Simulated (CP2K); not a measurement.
# InSiH4SClO (SMILES [SiH3][O][In]([SH])[Cl]) at GFN2-xTB

Aim: the vertical electron affinity of InSiH4SClO at GFN2-xTB, from 2 runs. 

The calculation is run with CP2K 2026.2.

1 further run of the same task is left out (it didn't finish).

**1. The system as given**

InSiH4SClO: 9 atoms, total charge 0, spin state singlet. As SMILES, `[SiH3][O][In]([SH])[Cl]`. The shape comes from GFN2-xTB, which is rough for such elements, and wasn't checked as a minimum. This is one conformer, not always the lowest.

Bond lengths: Si1–O2 1.613 Å, O2–In3 1.973 Å, In3–S4 2.413 Å, In3–Cl5 2.287 Å, Si1–H6 1.461 Å, Si1–H7 1.471 Å, Si1–H8 1.478 Å, S4–H9 1.330 Å. Some angles: Si1–O2–In3 140.1°, O2–In3–S4 115.1°, O2–In3–Cl5 113.1°, S4–In3–Cl5 131.7°, O2–Si1–H6 102.8°, O2–Si1–H7 109.9°, O2–Si1–H8 110.1°, In3–S4–H9 90.9°, H6–Si1–H7 113.4°, H6–Si1–H8 112.0°.

**2. Energy and forces at GFN2-xTB**

Contents of calc.inp:

```
&FORCE_EVAL
 METHOD Quickstep
 &DFT
  &QS
   METHOD XTB
   EPS_DEFAULT 1.0E-10
   &XTB
    GFN_TYPE TBLITE
    &TBLITE
     METHOD GFN2
    &END TBLITE
    CHECK_ATOMIC_CHARGES F
   &END XTB
  &END QS
  # cluster boundary conditions
  &POISSON
   PERIODIC NONE
   POISSON_SOLVER ANALYTIC
  &END POISSON
  # self-consistent field
  &SCF
   SCF_GUESS ATOMIC
   EPS_SCF 1.0E-07
   MAX_SCF 150
   ADDED_MOS 2
   &DIAGONALIZATION
    ALGORITHM STANDARD
   &END DIAGONALIZATION
   &MIXING
    METHOD DIRECT_P_MIXING
    ALPHA 0.4
   &END MIXING
   &SMEAR ON
    METHOD FERMI_DIRAC
    ELECTRONIC_TEMPERATURE [K] 300
   &END SMEAR
  &END SCF
  # extra output
  &PRINT
   &MOMENTS
    PERIODIC F
    REFERENCE COM
    MAX_MOMENT 1
   &END MOMENTS
   &MO ON
    ENERGIES T
    OCCUPATION_NUMBERS T
    NDIGITS 6
    &EACH
     QS_SCF 0
    &END EACH
    ADD_LAST NUMERIC
   &END MO
   &HIRSHFELD OFF
   &END HIRSHFELD
  &END PRINT
 &END DFT
 # atoms, cell and kinds
 &SUBSYS
  &CELL
   ABC 16.8 16.3 15.8
   PERIODIC NONE
  &END CELL
  &COORD
   Si     1.497780    -0.003660     0.720170
   O      0.329610     0.880140     0.044860
   In    -1.354570     0.652210    -0.957630
   S     -2.471860    -1.459320    -0.614710
   Cl    -1.925370     2.494850    -2.185810
   H      2.296860     0.997050     1.422820
   H      2.246440    -0.724500    -0.320820
   H      0.912060    -0.994600     1.647280
   H     -1.530950    -1.842180     0.243830
  &END COORD
  &TOPOLOGY
   &CENTER_COORDINATES
   &END CENTER_COORDINATES
  &END TOPOLOGY
 &END SUBSYS
 # extra output
 &PRINT
  &FORCES ON
  &END FORCES
 &END PRINT
&END FORCE_EVAL

&GLOBAL
 PROJECT calc
 RUN_TYPE ENERGY_FORCE
 PRINT_LEVEL MEDIUM
&END GLOBAL
```

The run is started by

```bash
OMP_NUM_THREADS=1 cp2k.psmp calc.inp > calc.out
```

Log:

```text
CP2K| version string:                                       CP2K version 2026.2
[...]
 GLOBAL| Method name                                                        CP2K
[...]
 GLOBAL| Run type                                                   ENERGY_FORCE
[...]
                             - Atoms:                                          9
[...]
                             - Spherical basis functions:                     44
[...]
 Number of electrons:                                                         30
[...]
  *** SCF run converged in    23 steps ***
[...]
  Fermi energy:                                                -0.36571909715041
[...]
 TB_DIPOLE| Moment [Debye]          0.01449612      -2.14167131       0.73467806
 TB_DIPOLE| Derivative [a.u.]       0.00000000       0.00000000       0.00000000
[...]
 ENERGY| Total FORCE_EVAL ( QS ) energy [hartree]            -16.997450662574916
 FORCES| Atomic forces [hartree/bohr]
 FORCES|   Atom     x               y               z               |f|
 FORCES|      1  3.06544141E-05 -2.48974300E-06  3.51804836E-05   4.67285604E-05
 FORCES|      2 -8.92812786E-05 -3.79300332E-05  2.71929245E-06   9.70424066E-05
 FORCES|      3 -6.13700255E-05  2.00985527E-04 -1.62237955E-04   2.65485623E-04
 FORCES|      4  1.12291641E-04  5.35335763E-05  7.85217290E-05   1.47108526E-04
 FORCES|      5  5.06387152E-05 -1.32379851E-04  1.12404521E-04   1.80896326E-04
 FORCES|      6  9.47972282E-06  1.07046305E-05 -4.29762413E-05   4.52925113E-05
 FORCES|      7 -2.97123845E-05 -3.48971266E-05  1.05355807E-05   4.70280098E-05
 FORCES|      8 -2.71320248E-06  1.87922195E-05  2.89532934E-05   3.46237228E-05
 FORCES|      9 -1.99876023E-05 -7.63191996E-05 -6.31007038E-05   1.01023875E-04
 FORCES| Sum    -6.99581452E-17 -2.38253427E-17  9.12762704E-17
 FORCES| Total atomic force                                       1.17444227E-16
[...]
```

It took 1.7 s on 1 thread of Intel Xeon Platinum 8259CL at 2.50GHz (Skylake/Cascade Lake), shared host; peak memory 0.19 GiB.

**3. The doublet anion, same level**

Contents of job.inp:

```
&GLOBAL
  PROJECT_NAME job
  RUN_TYPE ENERGY_FORCE
  PRINT_LEVEL MEDIUM
&END GLOBAL

&FORCE_EVAL
  METHOD QS
  &DFT
    CHARGE -1
    MULTIPLICITY 2
    LSD T
    &QS
      METHOD XTB
      EPS_DEFAULT 1.0E-10
      &XTB
        GFN_TYPE TBLITE
        &TBLITE
          METHOD GFN2
        &END TBLITE
        CHECK_ATOMIC_CHARGES F
      &END XTB
    &END QS
    &POISSON
      PERIODIC NONE
      POISSON_SOLVER ANALYTIC
    &END POISSON
    &SCF
      SCF_GUESS ATOMIC
      EPS_SCF 1.0E-07
      MAX_SCF 150
      ADDED_MOS 8
      &DIAGONALIZATION
        ALGORITHM STANDARD
      &END DIAGONALIZATION
      &MIXING
        METHOD DIRECT_P_MIXING
        ALPHA 0.4
      &END MIXING
      &SMEAR ON
        METHOD FERMI_DIRAC
        ELECTRONIC_TEMPERATURE [K] 300
      &END SMEAR
    &END SCF
    &PRINT
      &MOMENTS
        PERIODIC F
        REFERENCE COM
        MAX_MOMENT 1
      &END MOMENTS
      &MO ON
        ENERGIES T
        OCCUPATION_NUMBERS T
        NDIGITS 6
        &EACH
          QS_SCF 0
        &END EACH
        ADD_LAST NUMERIC
      &END MO
      &HIRSHFELD OFF
      &END HIRSHFELD
    &END PRINT
  &END DFT
  &SUBSYS
    &CELL
      ABC 16.8 16.3 15.8
      PERIODIC NONE
    &END CELL
    &COORD
      Si     1.497780    -0.003660     0.720170
      O      0.329610     0.880140     0.044860
      In    -1.354570     0.652210    -0.957630
      S     -2.471860    -1.459320    -0.614710
      Cl    -1.925370     2.494850    -2.185810
      H      2.296860     0.997050     1.422820
      H      2.246440    -0.724500    -0.320820
      H      0.912060    -0.994600     1.647280
      H     -1.530950    -1.842180     0.243830
    &END COORD
    &TOPOLOGY
      &CENTER_COORDINATES
      &END CENTER_COORDINATES
    &END TOPOLOGY
  &END SUBSYS
  &PRINT
    &FORCES ON
    &END FORCES
  &END PRINT
&END FORCE_EVAL
```

The run is started by

```bash
OMP_NUM_THREADS=1 cp2k.psmp -i job.inp -o job.out
```

Log:

```text
CP2K| version string:                                       CP2K version 2026.2
[...]
 GLOBAL| Method name                                                        CP2K
[...]
 GLOBAL| Run type                                                   ENERGY_FORCE
[...]
                             - Atoms:                                          9
[...]
                             - Spherical basis functions:                     44
[...]
 Number of electrons:                                                         16
[...]
  *** SCF run converged in    23 steps ***
[...]
  Fermi energy:                                                -0.14935372362503
[...]
 TB_DIPOLE| Moment [Debye]          0.21693335      -0.88717418       0.34017877
 TB_DIPOLE| Derivative [a.u.]       0.00000000       0.00000000       0.00000000
[...]
 ENERGY| Total FORCE_EVAL ( QS ) energy [hartree]            -17.240797925242649
 FORCES| Atomic forces [hartree/bohr]
 FORCES|   Atom     x               y               z               |f|
 FORCES|      1 -2.23621332E-02  1.85154897E-02 -1.20017376E-02   3.14154431E-02
 FORCES|      2  3.96226919E-02 -1.22158063E-02  2.30128155E-02   4.74212327E-02
 FORCES|      3  2.26497857E-03  3.20084677E-03 -1.32571841E-03   4.13921216E-03
 FORCES|      4 -1.91846140E-02 -3.97338739E-02  8.19272799E-03   4.48770647E-02
 FORCES|      5 -9.54135569E-03  3.07656131E-02 -2.03958649E-02   3.81254734E-02
 FORCES|      6  5.40978926E-03 -2.14326458E-03  3.32322638E-03   6.70098772E-03
 FORCES|      7  2.93571137E-03 -1.18500789E-03  1.05124877E-03   3.33583107E-03
 FORCES|      8  2.60317469E-03 -8.03399260E-04  1.43644560E-03   3.07982869E-03
 FORCES|      9 -1.74824300E-03  3.59940235E-03 -3.29314324E-03   5.18235885E-03
 FORCES| Sum    -5.81132364E-17  4.11996826E-17 -6.93889390E-18
 FORCES| Total atomic force                                       7.15731119E-17
[...]
```

It took 1.6 s on 1 thread of Intel Xeon Platinum 8259CL at 2.50GHz (Skylake/Cascade Lake), shared host; peak memory 0.19 GiB.

**4. Outcome**

At GFN2-xTB:

```
                                                     quantity         value
                             singlet InSiH4SClO: total energy  -16.99745 Eh
singlet InSiH4SClO: dipole moment (from atomic charges alone)        2.26 D
                              singlet InSiH4SClO: HOMO energy     -11.28 eV
                              singlet InSiH4SClO: LUMO energy      -9.06 eV
                            singlet InSiH4SClO: HOMO–LUMO gap       2.23 eV
                 singlet InSiH4SClO: largest force on an atom    0.014 eV/Å
                                  doublet anion: total energy  -17.24080 Eh
            doublet anion: HOMO energy (highest over α and β)      -4.17 eV
             doublet anion: LUMO energy (lowest over α and β)      -3.96 eV
                      doublet anion: largest force on an atom    2.438 eV/Å
            vertical electron affinity (to the doublet anion)      6.622 eV
```

At fixed nuclei the extra electron is bound by 6.62 eV (639 kJ/mol). A minimal valence basis can't be trusted even for the sign of an electron affinity. No empirical shift is applied, and without it xTB methods put this difference several eV too high. The dipole (singlet InSiH4SClO) comes from point charges on the atoms alone, without atomic dipoles, so it is partial.
